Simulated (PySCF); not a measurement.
# RhN₆H₁₈ (+3): ligand-field states, spin distribution, part 2 of 2

PySCF 2.14.0. Atoms count from 0. Earlier steps stand in the parts before.

### 6 Ligand-field states: state-averaged CASSCF (basis x2c-TZVPall) in water

Job settings and geometry (Å):

```
{"job": {"kind": "lf", "basis": "x2c-TZVPall", "nevpt": true, "solvent": "water"}, "charge": 3, "metal": "Rh", "open_shell": "d6"}
Rh     0.000000     0.000000     0.000000
N      2.067984    -0.014813    -0.014813
H      2.480663     0.919667     0.038356
H      2.467796    -0.539727     0.767212
H      2.451035    -0.444437    -0.860876
N     -2.067984     0.014813     0.014813
H     -2.480663    -0.919667    -0.038356
H     -2.451035     0.444437     0.860876
H     -2.467796     0.539727    -0.767212
N     -0.014813     2.067984    -0.014813
H      0.038356     2.480663     0.919667
H      0.767212     2.467796    -0.539727
H     -0.860876     2.451035    -0.444437
N      0.014813    -2.067984     0.014813
H     -0.038356    -2.480663    -0.919667
H      0.860876    -2.451035     0.444437
H     -0.767212    -2.467796     0.539727
N     -0.014813    -0.014813     2.067984
H      0.919667     0.038356     2.480663
H     -0.539727     0.767212     2.467796
H     -0.444437    -0.860876     2.451035
N      0.014813     0.014813    -2.067984
H     -0.919667    -0.038356    -2.480663
H      0.444437     0.860876    -2.451035
H      0.539727    -0.767212    -2.467796
```

Method: state-averaged CASSCF of the metal d shell, SC-NEVPT2 on the averaged canonical orbitals, state-interaction spin-orbit coupling.

The log of the run:

```text
basis functions 357, electrons 102, active (6e, 5o)
stage 1: DIIS on the effective Fock matrix, level shift 0.30
cycle   1  E = -5116.3013558901  dE = -5.116e+03  max|g| = 1.860e+00
cycle   2  E = -5117.8495814554  dE = -1.548e+00  max|g| = 7.002e-01
cycle   3  E = -5117.1520161750  dE =  6.976e-01  max|g| = 5.062e-01
cycle   4  E = -5118.1089368971  dE = -9.569e-01  max|g| = 1.897e-01
cycle   5  E = -5118.2035722548  dE = -9.464e-02  max|g| = 3.403e-02
cycle   6  E = -5118.2052962037  dE = -1.724e-03  max|g| = 2.441e-02
cycle   7  E = -5118.2066898803  dE = -1.394e-03  max|g| = 1.546e-02
cycle   8  E = -5118.2071360141  dE = -4.461e-04  max|g| = 5.355e-03
cycle   9  E = -5118.2071992316  dE = -6.322e-05  max|g| = 3.421e-03
cycle  10  E = -5118.2072310153  dE = -3.178e-05  max|g| = 6.713e-04
cycle  11  E = -5118.2072340669  dE = -3.052e-06  max|g| = 3.605e-04
cycle  12  E = -5118.2072346699  dE = -6.030e-07  max|g| = 2.084e-04
cycle  13  E = -5118.2072348041  dE = -1.342e-07  max|g| = 1.239e-04
cycle  14  E = -5118.2072348426  dE = -3.845e-08  max|g| = 6.965e-05
cycle  15  E = -5118.2072348522  dE = -9.635e-09  max|g| = 3.846e-05
cycle  16  E = -5118.2072348549  dE = -2.660e-09  max|g| = 2.067e-05
cycle  17  E = -5118.2072348557  dE = -8.486e-10  max|g| = 1.081e-05
cycle  18  E = -5118.2072348559  dE = -2.128e-10  max|g| = 5.581e-06
converged average energy = -5118.2072348559

 mult deg   label        CASSCF/cm-1   NEVPT2/cm-1
   1   1   1Ag                 0.0           0.0
   3   1   3Ag             22801.4       32651.7
   3   2   3Eg             22867.7       32738.9
   3   2   3Eg             28064.4       36972.7
   3   1   3Ag             28107.9       36973.7
   1   1   1Ag             28629.3       37912.6
   1   2   1Eg             28694.0       37994.1
   1   2   1Eg             38630.6       45952.8
   1   1   1Ag             38783.6       46051.4
   5   1   5Ag             38378.3       57751.7
   5   2   5Eg             38658.8       58039.9
   3   2   3Eg             53321.8       69897.9
   3   1   3Ag             53432.7       69995.6
   3   1   3Ag             53832.3       70703.0
   3   2   3Eg             54054.8       70895.2
   3   1   3Ag             59219.4       74331.9
   3   2   3Eg             59230.1       74343.1
   3   2   3Eg             58271.3       75016.8
   3   1   3Ag             58504.5       75279.6
   3   2   3Eg             58409.8       75329.8
   1   1   1Ag             60735.6       76662.1
   1   2   1Eg             61013.4       76921.5
   1   2   1Eg             62269.1       78216.2
   1   1   1Ag             63573.5       79476.4
   1   1   1Ag             68383.5       82428.5
   1   2   1Eg             68512.5       82693.5
   1   2   1Eg             68616.3       83162.0
   1   1   1Ag             68541.7       83165.3
   1   1   1Ag             69120.4       83395.0
   3   1   3Ag             72150.9       83843.9
   3   2   3Eg             72394.0       84063.1
   3   1   3Ag             72874.0       88900.6
   1   2   1Eg             78206.8       90718.9
   1   2   1Eg             81819.4       93564.7
   1   1   1Ag             81982.0       93807.4
   5   2   5Eg             71514.7       95866.5
   1   2   1Eg             90078.6      103923.7
   3   2   3Eg             86789.5      108677.3
   1   1   1Ag             95924.2      110668.5
   3   1   3Ag             90369.8      112421.0
   3   2   3Eg             90541.4      112578.8
   3   2   3Eg             91284.5      113319.1
   3   1   3Ag             91531.9      113546.7
   3   1   3Ag             92137.6      113978.7
   3   2   3Eg             94878.5      115646.4
   3   1   3Ag             98606.1      117125.5
   1   2   1Eg             98313.6      118419.6
   1   1   1Ag             98646.4      118655.9
   1   1   1Ag             98242.2      118724.3
   1   1   1Ag            100869.2      120853.8
   1   2   1Eg            101087.5      121051.0
   1   2   1Eg            108482.2      121809.7
   1   1   1Ag            110083.8      123435.4
   3   1   3Ag            108538.2      126511.9
   3   2   3Eg            108815.1      126790.5
   3   2   3Eg            109537.0      127493.5
   3   1   3Ag            109584.5      127620.6
   1   1   1Ag            116000.5      132558.6
   1   2   1Eg            115846.8      132559.9
   1   1   1Ag            116437.3      134768.6

spin-orbit levels / cm-1
      0.00  x1  1Ag 0.99
  32157.22  x2  3Eg 0.52 3Ag 0.43
  32249.63  x1  3Ag 0.68 3Eg 0.30
  32297.22  x2  3Eg 0.88 3Ag 0.10
  33024.91  x2  3Eg 0.52 3Ag 0.42 3Eg 0.03
  33065.49  x1  3Eg 0.94
  33672.73  x1  3Eg 0.68 3Ag 0.30
  36282.61  x1  3Ag 0.49 3Eg 0.26 1Ag 0.19
  36292.59  x2  3Eg 0.62 1Eg 0.19 3Ag 0.13
  36874.67  x2  3Eg 0.63 3Ag 0.31 3Eg 0.03
  37587.43  x1  3Eg 0.98
  37604.32  x2  3Ag 0.49 3Eg 0.49
  37988.82  x1  3Eg 0.64 3Ag 0.36
  38538.17  x1  1Ag 0.79 3Ag 0.12 3Eg 0.08
  38625.67  x2  1Eg 0.79 3Eg 0.17 3Ag 0.03
  46089.58  x2  1Eg 0.99
  46184.27  x1  1Ag 0.99
  57124.54  x1  5Eg 0.51 5Ag 0.48
  57154.68  x2  5Eg 0.58 5Ag 0.41
  57742.64  x2  5Ag 0.78 5Eg 0.22
  57920.96  x2  5Eg 0.83 5Ag 0.16
  57966.87  x1  5Eg 0.99
  58736.47  x1  5Ag 0.50 5Eg 0.49
  58750.55  x2  5Eg 0.57 5Ag 0.42
  58791.69  x2  5Eg 0.77 5Ag 0.22
  58858.04  x1  5Eg 0.99
  58858.85  x1  5Eg 0.99
  69526.71  x2  3Eg 0.57 3Ag 0.22 3Eg 0.12
  69861.50  x2  3Eg 0.77 3Eg 0.08 3Ag 0.08
  69862.07  x1  3Eg 0.49 3Ag 0.39 3Eg 0.11
```

Wall time 89 s (1 thread of Arm Neoverse V2, shared host); peak memory 1.7 GiB.

Warnings kept with the result: strongly covalent, metal-shell active space is small for this complex.

From this job:

| quantity | value |
| --- | --- |
| spin-orbit constant ζ | 1212 cm⁻¹ |

Powder susceptibility:

```
T (K)  χT (cm³ K/mol)  μ(eff)
    2           0.000    0.03
   20           0.001    0.09
  100           0.005    0.20
  300           0.015    0.35
```

### 7 Ligand-field states: state-averaged CASSCF (avg hs) in water

The job, as its differences from that of step 6:

```diff
@@ -1,2 +1,2 @@
-{"job": {"kind": "lf", "basis": "x2c-TZVPall", "nevpt": true, "solvent": "water"}, "charge": 3, "metal": "Rh", "open_shell": "d6"}
+{"job": {"kind": "lf", "basis": {"metal": "x2c-TZVPall", "ligand": "x2c-SVPall"}, "nevpt": true, "solvent": "water", "avg": "hs"}, "charge": 3, "metal": "Rh", "open_shell": "d6"}
 Rh     0.000000     0.000000     0.000000
```

Level: state-averaged CASSCF of the metal d shell, SC-NEVPT2 on the averaged canonical orbitals, state-interaction spin-orbit coupling.

The log of the run:

```text
basis functions 237, electrons 102, active (6e, 5o)
stage 1: DIIS on the effective Fock matrix, level shift 0.30
cycle   1  E = -5116.0454613405  dE = -5.116e+03  max|g| = 1.851e+00
cycle   2  E = -5117.6070872066  dE = -1.562e+00  max|g| = 7.373e-01
cycle   3  E = -5116.8365566609  dE =  7.705e-01  max|g| = 5.676e-01
cycle   4  E = -5117.8113212450  dE = -9.748e-01  max|g| = 1.694e-01
cycle   5  E = -5117.9187812411  dE = -1.075e-01  max|g| = 6.412e-02
cycle   6  E = -5117.9194784295  dE = -6.972e-04  max|g| = 5.685e-02
cycle   7  E = -5117.9236675837  dE = -4.189e-03  max|g| = 3.856e-02
cycle   8  E = -5117.9257000097  dE = -2.032e-03  max|g| = 1.158e-02
cycle   9  E = -5117.9262069444  dE = -5.069e-04  max|g| = 9.183e-03
cycle  10  E = -5117.9263644992  dE = -1.576e-04  max|g| = 3.823e-03
cycle  11  E = -5117.9264159504  dE = -5.145e-05  max|g| = 1.677e-03
cycle  12  E = -5117.9264228665  dE = -6.916e-06  max|g| = 1.028e-03
cycle  13  E = -5117.9264244271  dE = -1.561e-06  max|g| = 5.991e-04
cycle  14  E = -5117.9264250166  dE = -5.895e-07  max|g| = 4.219e-04
cycle  15  E = -5117.9264252773  dE = -2.607e-07  max|g| = 2.982e-04
cycle  16  E = -5117.9264253859  dE = -1.087e-07  max|g| = 1.837e-04
cycle  17  E = -5117.9264254253  dE = -3.940e-08  max|g| = 1.358e-04
cycle  18  E = -5117.9264254479  dE = -2.258e-08  max|g| = 8.743e-05
cycle  19  E = -5117.9264254567  dE = -8.790e-09  max|g| = 6.362e-05
cycle  20  E = -5117.9264254609  dE = -4.155e-09  max|g| = 4.629e-05
cycle  21  E = -5117.9264254633  dE = -2.479e-09  max|g| = 3.408e-05
cycle  22  E = -5117.9264254644  dE = -1.096e-09  max|g| = 2.421e-05
cycle  23  E = -5117.9264254649  dE = -4.866e-10  max|g| = 1.853e-05
cycle  24  E = -5117.9264254652  dE = -2.474e-10  max|g| = 1.364e-05
cycle  25  E = -5117.9264254653  dE = -1.501e-10  max|g| = 1.085e-05
cycle  26  E = -5117.9264254654  dE = -9.913e-11  max|g| = 8.476e-06
converged average energy = -5117.9264254654

 mult deg   label        CASSCF/cm-1   NEVPT2/cm-1
   1   1   1Ag                 0.0           0.0
   3   1   3Ag             23450.5       32159.6
   3   2   3Eg             23516.9       32246.1
   3   2   3Eg             28857.0       36667.8
   3   1   3Ag             28908.3       36674.0
   1   1   1Ag             29593.0       37624.6
   1   2   1Eg             29658.4       37704.7
   1   2   1Eg             39974.4       45902.6
   1   1   1Ag             40139.2       46011.4
   5   1   5Ag             38982.8       56784.6
   5   2   5Eg             39263.6       57079.7
   3   2   3Eg             54579.5       69475.3
   3   1   3Ag             54692.7       69578.6
   3   1   3Ag             55213.8       70198.5
   3   2   3Eg             55433.4       70401.0
   3   1   3Ag             60771.3       74067.9
   3   2   3Eg             60787.8       74077.5
   3   2   3Eg             59624.6       74507.7
   3   1   3Ag             59863.4       74740.5
   3   2   3Eg             59727.6       74745.4
   1   1   1Ag             62385.1       76352.4
   1   2   1Eg             62660.7       76618.0
   1   2   1Eg             63737.8       77908.4
   1   1   1Ag             65069.0       79178.5
   1   1   1Ag             70282.9       82273.1
   1   2   1Eg             70452.6       82504.9
   1   1   1Ag             70246.8       83069.9
   1   2   1Eg             70280.5       83099.0
   1   1   1Ag             70815.1       83288.7
   3   1   3Ag             74075.4       84250.2
   3   2   3Eg             74329.9       84358.7
   3   1   3Ag             74440.8       88447.5
   1   2   1Eg             80134.1       90782.5
   1   2   1Eg             83943.2       93985.5
   1   1   1Ag             84100.2       94225.8
   5   2   5Eg             72509.9       95224.3
   1   2   1Eg             92191.5      104421.5
   3   2   3Eg             88537.6      108441.4
   1   1   1Ag             98175.2      111145.6
   3   1   3Ag             91919.8      111988.9
   3   2   3Eg             92097.4      112152.8
   3   2   3Eg             92871.2      112913.3
   3   1   3Ag             93122.2      113149.9
   3   1   3Ag             93776.8      113687.0
   3   2   3Eg             96725.4      115415.8
   3   1   3Ag            100655.0      116953.7
   1   2   1Eg            100318.9      118204.0
   1   1   1Ag            100660.2      118450.2
   1   1   1Ag            100228.9      118594.9
   1   1   1Ag            102971.2      120690.6
   1   2   1Eg            103193.2      120895.5
   1   2   1Eg            111160.0      121990.8
   1   1   1Ag            112624.2      123876.6
   3   1   3Ag            110711.4      126553.7
   3   2   3Eg            110991.6      126842.7
   3   2   3Eg            111721.1      127568.6
   3   1   3Ag            111759.6      127690.4
   1   1   1Ag            118549.3      132796.3
   1   2   1Eg            118376.2      132917.8
   1   2   1Eg            119017.1      135020.5

spin-orbit levels / cm-1
      0.00  x1  1Ag 0.99
  31664.89  x2  3Eg 0.52 3Ag 0.43
  31756.36  x1  3Ag 0.68 3Eg 0.30
  31804.23  x2  3Eg 0.88 3Ag 0.10
  32548.44  x2  3Eg 0.52 3Ag 0.43 3Eg 0.03
  32588.09  x1  3Eg 0.94
  33206.79  x1  3Eg 0.68 3Ag 0.30
  35964.85  x1  3Ag 0.49 3Eg 0.26 1Ag 0.19
  35971.75  x2  3Eg 0.63 1Eg 0.19 3Ag 0.13
  36568.49  x2  3Eg 0.64 3Ag 0.31 3Eg 0.03
  37299.98  x1  3Eg 0.98
  37319.07  x2  3Ag 0.50 3Eg 0.49
  37714.40  x1  3Eg 0.64 3Ag 0.36
  38269.28  x1  1Ag 0.79 3Ag 0.13 3Eg 0.08
  38355.78  x2  1Eg 0.79 3Eg 0.17 3Ag 0.03
  46045.14  x2  1Eg 0.99
  46150.48  x1  1Ag 0.99
  56158.89  x1  5Eg 0.51 5Ag 0.48
  56189.56  x2  5Eg 0.58 5Ag 0.41
  56789.12  x2  5Ag 0.78 5Eg 0.22
  56972.06  x2  5Eg 0.83 5Ag 0.16
  57018.54  x1  5Eg 0.99
  57800.65  x1  5Ag 0.50 5Eg 0.49
  57814.75  x2  5Eg 0.57 5Ag 0.42
  57856.58  x2  5Eg 0.77 5Ag 0.22
  57925.34  x1  5Eg 0.99
  57926.41  x1  5Eg 0.99
  69084.27  x2  3Eg 0.56 3Ag 0.21 3Eg 0.14
  69428.58  x2  3Eg 0.75 3Eg 0.09 3Ag 0.08
  69440.94  x1  3Eg 0.47 3Ag 0.39 3Eg 0.13
```

Run time: 44 s. Hardware: 1 thread of Arm Neoverse V2, shared host; peak memory 1.1 GiB.

Warnings kept with the result: strongly covalent, metal-shell active space is small for this complex.

Key values:

```csv
quantity,value
spin-orbit constant ζ,1238 cm⁻¹
```

Powder susceptibility:

```
T (K)  χT (cm³ K/mol)  μ(eff)
    2           0.000    0.03
   20           0.001    0.10
  100           0.006    0.21
  300           0.017    0.37
```

### 8 The runs side by side

From the NEVPT2 states (cm⁻¹; the spread is that of the fitted one-electron ligand-field levels):

```csv
step,setting,ground state,next state,orbital spread,Racah B,ζ,"μ(eff), 300 K"
3,as given,1Ag,3Ag at 33507,40452,759,1210,0.34
6,basis x2c-TZVPall,1Ag,3Ag at 32652,39551,751,1212,0.35
7,avg hs,1Ag,3Ag at 32160,39465,775,1238,0.37
```

### 9 Outcome

The summary covers parts 1 to 2.

```
                                                         quantity                 value
                                                      point group                    S6
                             rotational constants (main isotopes)  1.57, 1.57, 1.54 GHz
   spin-orbit constant ζ (step 3, state-averaged CASSCF in water)             1210 cm⁻¹
ground multiplicity, μ(eff) at 300 K (step 3, 6 donors at 2.07 Å)            1, 0.34 μB
ground multiplicity, μ(eff) at 300 K (step 6, 6 donors at 2.07 Å)            1, 0.35 μB
ground multiplicity, μ(eff) at 300 K (step 7, 6 donors at 2.07 Å)            1, 0.37 μB
```

**Reading.** Relaxing lowered the energy by 0.187 eV in 11 steps; the close pair that moved most is N5–H6, from 1.064 to 1.023 Å. No frequency check was run at this level, so the end point may be a saddle. In step 3, χT goes from 0.00 at 2 K to 0.01 cm³ K/mol at 300 K: the ground level is non-magnetic, and only a small temperature-independent term remains. The bonding is strongly covalent, and an active space of the metal's shell alone is small for it, so these values are rough.
